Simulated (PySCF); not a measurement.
**CH₉PSSi₂: NMR shifts and electronic excitations**

What NMR shifts and electronic excitations should CH₉PSSi₂ (`CS[SiH2]P[SiH3]`) show?

Programs: PySCF 2.14.0, with density-fitted response routines of our own. Each step states its level of theory. These are calculated values for one molecule in the gas phase, unless marked as measured. Atoms are numbered from 0 throughout.

**1. The molecule as given**

14 atoms, charge 0, multiplicity 1; geometry from: GFN2-xTB, normal-mode sample at 1000 K. It lies 1.34 eV above the xTB minimum.

Bonds of the start (Å): C0–S1 1.75, S1–Si2 2.23, Si2–P3 2.22, P3–Si4 2.54, C0–H5 1.13, C0–H6 1.17, C0–H7 1.14, Si2–H8 1.49, Si2–H9 1.50, P3–H10 1.42, Si4–H11 1.45, Si4–H12 1.45, Si4–H13 1.55.

**2. NMR shieldings: PBE0/pcSseg-1**

What the job is given:

```
{"job": {"kind": "nmr", "xc": "PBE0", "basis": "pcSseg-1"}, "charge": 0, "multiplicity": 1}
C     -2.619512     0.649126     0.363159
S     -0.974816     0.763028     0.937213
Si    -0.216078    -1.099560    -0.033608
P      1.917207    -1.509131     0.447472
Si     2.426232     0.878978    -0.239443
H     -3.200286    -0.101865     0.976803
H     -2.407236     0.300694    -0.729909
H     -3.030851     1.693448     0.532100
H     -1.048901    -2.255502     0.403206
H     -0.139218    -0.957913    -1.526588
H      1.710555    -1.238309     1.825214
H      1.501887     1.698596     0.518850
H      1.989482     1.067332    -1.605045
H      3.852339     0.558774     0.285324
```

With the program's defaults for keys left out, this is: GIAO PBE0/pcSseg-1 NMR shielding, non-relativistic, gas phase.

The run is started by

```
OMP_NUM_THREADS=1 python probes_run.py task.json out
```

One launch serves the whole session: the jobs run in the order shown.

The program printed:

```text
coarse grid: 13168 points
cycle   1  E = -1361.3405706199  dE = -3.910e-02  |g| = 2.811e-01  |ddm| = 3.356e+00
cycle   2  E = -1361.3370869331  dE =  3.484e-03  |g| = 3.083e-01  |ddm| = 9.071e-01
cycle   3  E = -1361.3665158644  dE = -2.943e-02  |g| = 3.844e-02  |ddm| = 5.197e-01
cycle   4  E = -1361.3668712221  dE = -3.554e-04  |g| = 1.333e-02  |ddm| = 7.577e-02
cycle   5  E = -1361.3669283515  dE = -5.713e-05  |g| = 4.170e-03  |ddm| = 2.835e-02
cycle   6  E = -1361.3669330007  dE = -4.649e-06  |g| = 1.010e-03  |ddm| = 6.530e-03
final grid: 107080 points
cycle   7  E = -1361.3971433711  dE = -1.403e-05  |g| = 4.529e-03  |ddm| = 2.151e-02
cycle   8  E = -1361.3971407122  dE =  2.659e-06  |g| = 5.398e-03  |ddm| = 1.086e-02
cycle   9  E = -1361.3971482624  dE = -7.550e-06  |g| = 4.050e-04  |ddm| = 6.315e-03
cycle  10  E = -1361.3971483079  dE = -4.548e-08  |g| = 1.059e-04  |ddm| = 6.890e-04
cycle  11  E = -1361.3971483109  dE = -3.089e-09  |g| = 2.647e-05  |ddm| = 1.816e-04
cycle  12  E = -1361.3971483112  dE = -2.092e-10  |g| = 8.626e-06  |ddm| = 5.635e-05
converged SCF energy = -1361.3971483112

GIAO shielding tensors (ppm)
atom      isotropic    diamagn.    paramagn.     s11        s22        s33       span
  0 C      165.559     255.393     -89.834    155.371    163.355    177.950     22.579
  1 S      629.347    1061.225    -431.878    503.554    577.686    806.801    303.247
  2 Si     352.767     880.313    -527.546    270.661    356.065    431.575    160.915
  3 P      599.686     969.165    -369.479    501.458    624.171    673.429    171.971
  4 Si     427.155     879.396    -452.241    338.007    444.254    499.205    161.198
  5 H       27.863      28.693      -0.830     22.263     26.262     35.065     12.802
  6 H       26.475      28.289      -1.814     18.878     26.291     34.258     15.380
  7 H       27.732      28.352      -0.620     21.655     25.544     35.997     14.342
  8 H       25.938      29.504      -3.565     21.474     24.826     31.515     10.041
  9 H       26.092      29.968      -3.876     23.434     24.191     30.652      7.218
 10 H       30.196      31.563      -1.367     25.007     27.624     37.958     12.952
 11 H       26.585      30.373      -3.787     20.522     28.001     31.233     10.711
 12 H       27.822      29.751      -1.928     24.770     26.095     32.602      7.831
 13 H       24.789      27.055      -2.267     19.939     22.968     31.459     11.520
```

Run time: 17 s. Hardware: 1 thread of Arm Neoverse V1, shared host; peak memory 0.74 GiB.

Shifts follow as δ = σ(reference) − σ, with reference shieldings (ppm) from runs at the same level and on the same kind of geometry: 1H TMS 31.72, 13C TMS 186.9, 29Si TMS 349.2, 31P H3PO4 318.4, 33S CS2 504. The references are single molecules in the gas phase. Each atom is listed at this fixed geometry, with no averaging over motion; a spectrum would average atoms that exchange fast.

```csv
atoms,environment,σ (ppm),δ (ppm)
C0,methyl carbon bonded to S,165.6,21.4
H13,hydrogen on a silicon bonded to P,24.79,6.93
H8,"hydrogen on a silicon bonded to P, S",25.94,5.78
H9,"hydrogen on a silicon bonded to P, S",26.09,5.62
H6,hydrogen on a methyl carbon bonded to S,26.48,5.24
H11,hydrogen on a silicon bonded to P,26.59,5.13
H7,hydrogen on a methyl carbon bonded to S,27.73,3.98
H12,hydrogen on a silicon bonded to P,27.82,3.89
H5,hydrogen on a methyl carbon bonded to S,27.86,3.85
H10,hydrogen on a phosphorus bonded to 2 Si,30.20,1.52
S1,"sulfur bonded to C, Si",629,-126
Si2,"silicon bonded to P, S, 2 H",352.8,-3.6
Si4,"silicon bonded to P, 3 H",427.2,-78.0
P3,"phosphorus bonded to 2 Si, H",599.7,-281.3
```

The run also stored atomic charges by several schemes (e):

```csv
atoms,Mulliken,IAO,Hirshfeld,ESP fit
C0,-0.42,-0.48,-0.11,-0.58
S1,-0.31,-0.16,-0.09,-0.19
Si2,0.31,0.45,0.23,0.19
P3,-0.35,-0.21,-0.08,-0.33
Si4,0.27,0.38,0.27,0.27
```

Mayer bond orders: C0–S1 0.97, S1–Si2 0.92, Si2–P3 1.00, P3–Si4 0.89.

**3. Excited states and response: wB97X-D/def2-SVPD**

The job, as its differences from that of step 2:

```diff
@@ -1,2 +1,2 @@
-{"job": {"kind": "nmr", "xc": "PBE0", "basis": "pcSseg-1"}, "charge": 0, "multiplicity": 1}
+{"job": {"kind": "uv", "xc": "wB97X-D", "basis": "def2-SVPD", "nstates": 5, "ntriplets": 2}, "charge": 0, "multiplicity": 1}
 C     -2.619512     0.649126     0.363159
```

Level: TDDFT wB97X-D/def2-SVPD, vertical, gas phase, core orbitals frozen in the response.

The program printed:

```text
coarse grid: 13168 points
cycle   1  E = -1361.3736049836  dE = -9.311e-02  |g| = 3.028e-01  |ddm| = 3.991e+00
cycle   2  E = -1361.3972242188  dE = -2.362e-02  |g| = 2.140e-01  |ddm| = 1.001e+00
cycle   3  E = -1361.4115602367  dE = -1.434e-02  |g| = 2.776e-02  |ddm| = 4.230e-01
cycle   4  E = -1361.4119166408  dE = -3.564e-04  |g| = 9.561e-03  |ddm| = 9.475e-02
cycle   5  E = -1361.4119583614  dE = -4.172e-05  |g| = 2.620e-03  |ddm| = 3.137e-02
cycle   6  E = -1361.4119618614  dE = -3.500e-06  |g| = 8.971e-04  |ddm| = 8.469e-03
final grid: 107080 points
cycle   7  E = -1361.5694711690  dE = -7.255e-05  |g| = 5.153e-03  |ddm| = 8.130e-02
cycle   8  E = -1361.5694753025  dE = -4.134e-06  |g| = 3.725e-03  |ddm| = 1.738e-02
cycle   9  E = -1361.5694794735  dE = -4.171e-06  |g| = 4.570e-04  |ddm| = 7.250e-03
cycle  10  E = -1361.5694795829  dE = -1.094e-07  |g| = 1.842e-04  |ddm| = 1.476e-03
cycle  11  E = -1361.5694795978  dE = -1.484e-08  |g| = 6.217e-05  |ddm| = 6.017e-04
cycle  12  E = -1361.5694796000  dE = -2.205e-09  |g| = 1.480e-05  |ddm| = 2.264e-04
cycle  13  E = -1361.5694796002  dE = -2.274e-10  |g| = 4.177e-06  |ddm| = 7.911e-05
converged SCF energy = -1361.5694796002

Static polarisability (au): isotropic 124.333, principal 98.116 127.522 147.363

Singlet excitations
state   eV       nm        f      main configurations
  1   4.9702    249.5   0.00171   H->L+1 0.46, H->L 0.39
  2   5.5491    223.4   0.09647   H-1->L 0.50, H->L 0.17, H-2->L 0.16
  3   5.6632    218.9   0.03688   H-1->L 0.33, H->L+1 0.29, H->L 0.24
  4   5.9467    208.5   0.04493   H-1->L+1 0.53, H-2->L 0.11, H-1->L+3 0.11
  5   5.9859    207.1   0.10429   H-2->L 0.56, H-1->L+2 0.08

Triplet excitations (Tamm-Dancoff, eV): 4.4543 4.6868
```

Run time: 24 s. Hardware: 1 thread of Arm Neoverse V1, shared host; peak memory 0.87 GiB.

The orbitals next to the gap, with their largest atomic shares:

```csv
orbital,eV,atoms
HOMO−3,-10.36,"S1 50 %, Si2 15 %, C0 11 %"
HOMO−2,-9.46,"P3 46 %, Si2 20 %, Si4 10 %"
HOMO−1,-8.86,"P3 49 %, Si4 17 %, S1 10 %"
HOMO,-8.45,"S1 65 %, C0 12 %, Si2 7 %"
LUMO,0.65,"Si4 38 %, P3 20 %, H12 8 %"
LUMO+1,1.35,"S1 26 %, Si2 20 %, P3 12 %"
LUMO+2,1.63,"Si4 25 %, P3 16 %, H13 14 %"
```

With each of the 5 states as a Gaussian band of 0.4 eV half-width at 1/e, the curve within the window shown has maxima at 213 nm (ε 9,000) L/(mol cm). Beyond the last state computed it falls off for lack of states. The curve at chosen wavelengths:

| nm | ε (L/mol/cm) |
| --- | --- |
| 197 | 3556 |
| 200 | 5047 |
| 204 | 6935 |
| 207 | 8023 |
| 211 | 8835 |
| 214 | 8949 |
| 218 | 8529 |
| 221 | 7870 |
| 225 | 6673 |
| 228 | 5643 |
| 231 | 4593 |
| 235 | 3290 |
| 238 | 2456 |
| 242 | 1581 |
| 245 | 1099 |
| 249 | 654 |
| 252 | 436 |
| 255 | 289 |
| 259 | 167 |
| 262 | 112 |
| 266 | 67 |
| 269 | 46 |
| 273 | 29 |
| 276 | 20 |
| 280 | 12 |
| 283 | 8 |

Further results of this job:

```csv
property,computed
dipole moment (D),1.47
polarisability (Å³),18.42
HOMO–LUMO gap (eV),9.11
−ε(HOMO) (eV),8.45
```

**4. Results**

```
                                quantity                                                     value
  13C shifts against TMS (PBE0/pcSseg-1)                                                  21.4 ppm
   1H shifts against TMS (PBE0/pcSseg-1)  6.93, 5.78, 5.62, 5.24, 5.13, 3.98, 3.89, 3.85, 1.52 ppm
  33S shifts against CS2 (PBE0/pcSseg-1)                                                  -126 ppm
 29Si shifts against TMS (PBE0/pcSseg-1)                                           -3.6, -78.0 ppm
31P shifts against H3PO4 (PBE0/pcSseg-1)                                                -281.3 ppm
      lowest singlet (wB97X-D/def2-SVPD)                               4.97 eV (249 nm), f = 0.002
brightest single state of those computed                               state 5, 5.99 eV, f = 0.104
                          lowest triplet                                                   4.45 eV
```

In words: Shifts at one fixed geometry are not the observed spectrum, which averages over the motion. At PBE0/pcSseg-1: Shielding is most anisotropic at S1 (span 303 ppm, paramagnetic term -432 ppm). The lowest singlet, at 4.97 eV, is HOMO→LUMO+1 0.46, HOMO→LUMO 0.39 and is weak; of the 5 states computed, the strongest absorption comes from state 5 at 5.99 eV (the last computed, so partners may be missing). The lowest triplet lies 0.52 eV below the lowest singlet (triplets in Tamm-Dancoff, singlets in full TDDFT).
